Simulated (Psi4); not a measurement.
# BLYP/def2-TZVPPD (core potential) run of InCl (SMILES [Cl][In])

Aim: the vertical ionisation energy of InCl at BLYP/def2-TZVPPD (core potential), from 2 runs. 

The calculation is run with Psi4 1.11.

2 further runs of the same task are left out: 1 that didn't finish, 1 set aside as unsound or not needed.

## (1) The system as given

The species is InCl (2 atoms), meant as a singlet with charge 0. As SMILES, `[Cl][In]`. Geometry: relaxed at PBE0-D4/def2-TZVP.

Bond lengths: Cl1–In2 2.414 Å.

## (2) Energy and gradient at BLYP/def2-TZVPPD (core potential)

Contents of clin.json:

```json
{
 "schema_name": "qcschema_input",
 "schema_version": 1,
 "molecule": {
  "schema_name": "qcschema_molecule",
  "schema_version": 2,
  "symbols": ["Cl", "In"],
  "geometry": [0.0, 0.0, -0.02632388, 0.0, 0.0, 4.53456791],
  "molecular_charge": 0,
  "molecular_multiplicity": 1,
  "fix_symmetry": "c1",
  "fix_com": true,
  "fix_orientation": true
 },
 "driver": "gradient",
 "model": {
  "method": "blyp",
  "basis": "def2-TZVPPD"
 },
 "keywords": {
  "puream": true,
  "e_convergence": 1e-09,
  "d_convergence": 1e-08,
  "scf_type": "pk",
  "dft_radial_points": 99,
  "dft_spherical_points": 590,
  "scf_properties": ["MAYER_INDICES", "MULLIKEN_CHARGES", "DIPOLE"]
 }
}
```

The run is started by

```bash
$ psi4 --qcschema clin.json -n 1 --memory 2200MB
```

stdout, cut to the lines that bear on the results:

```text
[...]
    !!!  WARNING: ECP capability is in beta. Please check occupations closely.  !!!
[...]
  Running in c1 symmetry.
[...]
  Nuclear repulsion =   78.274165763533730
[...]
  Multiplicity = 1
[...]
  Nalpha       = 19
  Nbeta        = 19
[...]
    Number of basis functions: 107
[...]
   @RKS iter   1:  -650.16464419701686   -6.39396e-01   6.99767e-03 DIIS/ADIIS
[...]
   @RKS iter  11:  -650.39794840001366   -2.95586e-11   6.10856e-09 DIIS
[...]
    Orbital Energies [Eh]
    ---------------------
    Doubly Occupied:
       1A   -100.672602     2A     -9.121545     3A     -6.947176
       4A     -6.945092     5A     -6.945092     6A     -4.489080
       7A     -2.929339     8A     -2.929339     9A     -2.922658
      10A     -0.711695    11A     -0.691849    12A     -0.691849
      13A     -0.686484    14A     -0.686484    15A     -0.661647
      16A     -0.344455    17A     -0.251561    18A     -0.251561
      19A     -0.229998
[...]
  @RKS Final Energy:  -650.39794840001366
   => Energetics <=
    Nuclear Repulsion Energy =             78.2741657635337305
    One-Electron Energy =               -1127.3116310428745237
    Two-Electron Energy =                 443.5737265118697792
    DFT Exchange-Correlation Energy =     -44.9342096325428031
    Empirical Dispersion Energy =           0.0000000000000000
    VV10 Nonlocal Energy =                  0.0000000000000000
    Total Energy =                       -650.3979484000136608
[...]
 Multipole Moments:
 ------------------------------------------------------------------------------------
     Multipole            Electronic (a.u.)      Nuclear  (a.u.)        Total (a.u.)
 ------------------------------------------------------------------------------------
 L = 1.  Multiply by 2.5417464519 to convert [e a0] to [Debye]
 Dipole X            :         -0.0000000            0.0000000           -0.0000000
 Dipole Y            :         -0.0000000            0.0000000           -0.0000000
 Dipole Z            :        -93.4158137           94.7784201            1.3626065
 Magnitude           :                                                    1.3626065
[...]
  Mulliken Charges: (a.u.)
   Center  Symbol    Alpha    Beta     Spin     Total
       1    CL     8.73610  8.73610  0.00000 -0.47220
       2    IN    10.26390 10.26390  0.00000  0.47220
   Total alpha = 19.00000, Total beta = 19.00000, Total charge = -0.00000
  Mayer Bond Indices:
[...]
  -Total Gradient:
     Atom            X                  Y                   Z
    ------   -----------------  -----------------  -----------------
       1        0.000000000223     0.000000000315     0.010250411662
       2       -0.000000000223    -0.000000000315    -0.010252595436
[...]
```

The result, in JSON:

```text
{
 "driver": "gradient",
 "model": {
  "method": "blyp",
  "basis": "def2-TZVPPD"
 },
 "success": true,
 "return_result": [2.226912241124102e-10, 3.149872457726575e-10, 0.010250411662263662, -2.2324823143018215e-10, -3.1488754804443955e-10, -0.010252595435749731],
 "properties": {
  "calcinfo_nbasis": 107,
  "calcinfo_nmo": 107,
  "calcinfo_nalpha": 19,
  "calcinfo_nbeta": 19,
  "calcinfo_natom": 2,
  "nuclear_repulsion_energy": 78.27416576353373,
  "return_energy": -650.3979484000137,
  "return_gradient": [2.226912241124102e-10, 3.149872457726575e-10, 0.010250411662263662, -2.2324823143018215e-10, -3.1488754804443955e-10, -0.010252595435749731],
  "scf_one_electron_energy": -1127.3116310428745,
  "scf_two_electron_energy": 443.5737265118698,
  "scf_xc_energy": -44.9342096325428,
  "scf_dipole_moment": [-2.9077607889315477e-08, -4.107690820345381e-08, 1.3626064760147756],
  "scf_total_energy": -650.3979484000137,
  "scf_total_gradient": [2.226912241124102e-10, 3.149872457726575e-10, 0.010250411662263662, -2.2324823143018215e-10, -3.1488754804443955e-10, -0.010252595435749731],
  "scf_iterations": 11
 }
}
```

It took 12 s on 1 thread of Intel Xeon 6975P-C (Granite Rapids), shared host; peak memory 0.76 GiB.

## (3) The doublet cation: the energy at UBLYP/def2-TZVPPD (core potential)

Contents of input.json:

```json
{
 "schema_name": "qcschema_input",
 "schema_version": 1,
 "molecule": {
  "schema_name": "qcschema_molecule",
  "schema_version": 2,
  "symbols": ["Cl", "In"],
  "geometry": [0.0, 0.0, -0.02632388, 0.0, 0.0, 4.53456791],
  "molecular_charge": 1,
  "molecular_multiplicity": 2,
  "fix_symmetry": "c1",
  "fix_com": true,
  "fix_orientation": true
 },
 "driver": "energy",
 "model": {
  "method": "blyp",
  "basis": "def2-TZVPPD"
 },
 "keywords": {
  "reference": "uks",
  "puream": true,
  "e_convergence": 1e-09,
  "d_convergence": 1e-08,
  "scf_type": "pk",
  "dft_radial_points": 99,
  "dft_spherical_points": 590,
  "maxiter": 100
 }
}
```

The run is started by

```bash
$ psi4 --qcschema input.json -n 1 --memory 2200MB
```

stdout, cut to the lines that bear on the results:

```text
[...]
    !!!  WARNING: ECP capability is in beta. Please check occupations closely.  !!!
[...]
  Running in c1 symmetry.
[...]
  Nuclear repulsion =   78.274165763533730
[...]
  Multiplicity = 2
[...]
  Nalpha       = 19
  Nbeta        = 18
[...]
    Number of basis functions: 107
[...]
   @UKS iter   1:  -649.81908503061186   -2.93837e-01   6.20493e-03 ADIIS/DIIS
[...]
   @UKS iter  13:  -650.05149787302253    3.41061e-13   8.24023e-09 DIIS
[...]
   @S^2 Observed:                7.527300530E-01
[...]
    Orbital Energies [Eh]
    ---------------------
    Alpha Occupied:
       1A   -100.952194     2A     -9.397639     3A     -7.232613
       4A     -7.218024     5A     -7.218024     6A     -4.766425
       7A     -3.205725     8A     -3.205725     9A     -3.202404
      10A     -0.987263    11A     -0.966164    12A     -0.966164
      13A     -0.964415    14A     -0.964415    15A     -0.933361
      16A     -0.607841    17A     -0.497174    18A     -0.497174
      19A     -0.496778
    Alpha Virtual:
      20A     -0.314623    21A     -0.314623    22A     -0.242276
      23A     -0.146446    24A     -0.105869    25A     -0.105869
[...]
  @UKS Final Energy:  -650.05149787302253
   => Energetics <=
    Nuclear Repulsion Energy =             78.2741657635337305
    One-Electron Energy =               -1117.0579284569112133
    Two-Electron Energy =                 433.4029712113175492
    DFT Exchange-Correlation Energy =     -44.6707063909627067
    Empirical Dispersion Energy =           0.0000000000000000
    VV10 Nonlocal Energy =                  0.0000000000000000
    Total Energy =                       -650.0514978730225266
[...]
 Multipole Moments:
 ------------------------------------------------------------------------------------
     Multipole            Electronic (a.u.)      Nuclear  (a.u.)        Total (a.u.)
 ------------------------------------------------------------------------------------
 L = 1.  Multiply by 2.5417464519 to convert [e a0] to [Debye]
 Dipole X            :         -0.0000000            0.0000000           -0.0000000
 Dipole Y            :         -0.0000001            0.0000000           -0.0000001
 Dipole Z            :        -90.3066942           94.7784201            4.4717259
 Magnitude           :                                                    4.4717259
[...]
```

The result, in JSON:

```text
{
 "driver": "energy",
 "model": {
  "method": "blyp",
  "basis": "def2-TZVPPD"
 },
 "success": true,
 "return_result": -650.0514978730225,
 "properties": {
  "calcinfo_nbasis": 107,
  "calcinfo_nmo": 107,
  "calcinfo_nalpha": 19,
  "calcinfo_nbeta": 18,
  "calcinfo_natom": 2,
  "nuclear_repulsion_energy": 78.27416576353373,
  "return_energy": -650.0514978730225,
  "scf_one_electron_energy": -1117.0579284569112,
  "scf_two_electron_energy": 433.40297121131755,
  "scf_xc_energy": -44.67070639096271,
  "scf_dipole_moment": [-4.536329132738385e-08, -9.153153843648334e-08, 4.471725913395602],
  "scf_total_energy": -650.0514978730225,
  "scf_iterations": 13
 }
}
```

It took 8.4 s on 1 thread of Intel Xeon 6975P-C (Granite Rapids), shared host; peak memory 0.76 GiB.

## (4) Summary of results

At BLYP/def2-TZVPPD (core potential):

| quantity | value |
| --- | --- |
| singlet InCl: total energy | -650.39795 Eh |
| singlet InCl: dipole moment | 3.46 D |
| singlet InCl: HOMO energy | -6.26 eV |
| singlet InCl: LUMO energy | -2.45 eV |
| singlet InCl: HOMO–LUMO gap | 3.80 eV |
| singlet InCl: largest force on an atom | 0.527 eV/Å |
| doublet cation: total energy | -650.05150 Eh |
| doublet cation: HOMO energy (highest over α and β) | -13.34 eV |
| doublet cation: LUMO energy (lowest over α and β) | -12.67 eV |
| doublet cation: ⟨S²⟩ | 0.753 |
| vertical ionisation energy (to the doublet cation) | 9.427 eV |

In words: The vertical ionisation energy comes to 9.43 eV (910 kJ/mol). The largest force (singlet InCl) is 0.53 eV/Å: the shape isn't a stationary point for this species at this level. The negative HOMO energy of the first species, 6.26 eV, lies 3.17 eV below that difference.
